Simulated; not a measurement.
# SrAlGeH: the cost of one run

Computed with an electronic-structure code (DFT PBE, scalar-relativistic, plane waves, PAW, unless a step's input says otherwise).

**1. Starting point**

It takes space group P4/nmm (No. 129, tetragonal). The conventional cell has a = 4.166 Å, b = 4.166 Å, c = 8.879 Å, α = 90.00°, β = 90.00°, γ = 90.00°. Sr (site symmetry 4mm) is surrounded by 4 H at 2.46 Å. Around Al (site symmetry -4m2) lie 4 Ge at 2.53 Å. Around Ge (site symmetry 4mm) lie 4 Al at 2.53 Å. H (site symmetry -4m2) is surrounded by 4 Sr at 2.46 Å.

Coordinates:

```cif
data_structure
_symmetry_space_group_name_H-M 'P 1'
_symmetry_Int_Tables_number 1
_cell_length_a 4.1661
_cell_length_b 4.1661
_cell_length_c 8.8795
_cell_angle_alpha 90.000
_cell_angle_beta 90.000
_cell_angle_gamma 90.000
_cell_volume 154.12
loop_
_atom_site_label
_atom_site_type_symbol
_atom_site_fract_x
_atom_site_fract_y
_atom_site_fract_z
_atom_site_occupancy
Sr1 Sr 0.50000 0.00000 0.14780 1
Sr2 Sr 0.00000 0.50000 0.85220 1
Al1 Al 0.50000 0.50000 0.50000 1
Al2 Al 0.00000 0.00000 0.50000 1
Ge1 Ge 0.50000 0.00000 0.66100 1
Ge2 Ge 0.00000 0.50000 0.33900 1
H1 H 0.50000 0.50000 0.00000 1
H2 H 0.00000 0.00000 0.00000 1
```

This is candidate A: LaCuSO type (P4/nmm, No. 129).

(A quick probe on a coarse mesh, which set the mesh and smearing, is not shown.)

**3. Rough relaxation on the coarse mesh (candidate A)**

File input.yaml:

```yaml
crystal:
  lattice:
    - [4.1661060433, 0.0, 0.0]
    - [0.0, 4.1661060433, 0.0]
    - [0.0, 0.0, 8.8794536368]
  atoms:
    - { symbol: Sr, position: [0.5, 0.0, 0.1478] }
    - { symbol: Sr, position: [0.0, 0.5, 0.8522] }
    - { symbol: Al, position: [0.5, 0.5, 0.5] }
    - { symbol: Al, position: [0.0, 0.0, 0.5] }
    - { symbol: Ge, position: [0.5, 0.0, 0.661] }
    - { symbol: Ge, position: [0.0, 0.5, 0.339] }
    - { symbol: H, position: [0.5, 0.5, 0.0] }
    - { symbol: H, position: [0.0, 0.0, 0.0] }
basis:
  ecutwfc: 420
kpoints:
  mp_grid: { grid: [4, 4, 2] }
hamiltonian:
  xc: pbe
scf:
  occupations: { method: gaussian, width: 0.1 }
  lower_state_search: "off"
output:
  forces: true
  stress: true
  eigenvalues: true
relax:
  adjacent_minimum: "off"
  f_tol: 0.04
  max_steps: 70
  cell: { stress_tol: 0.4 }
```

On the command line:

```sh
$ dft run input.yaml --threads 1 --pin off --max-ram 2560MiB --backend cpu --events-out ev --progress --plain --runs-dir out
```

**Question.** How long does this run take on 1 thread of Arm Neoverse V2, shared host, and how much memory does it need?

About 29 s, with a peak of 0.42 GiB.
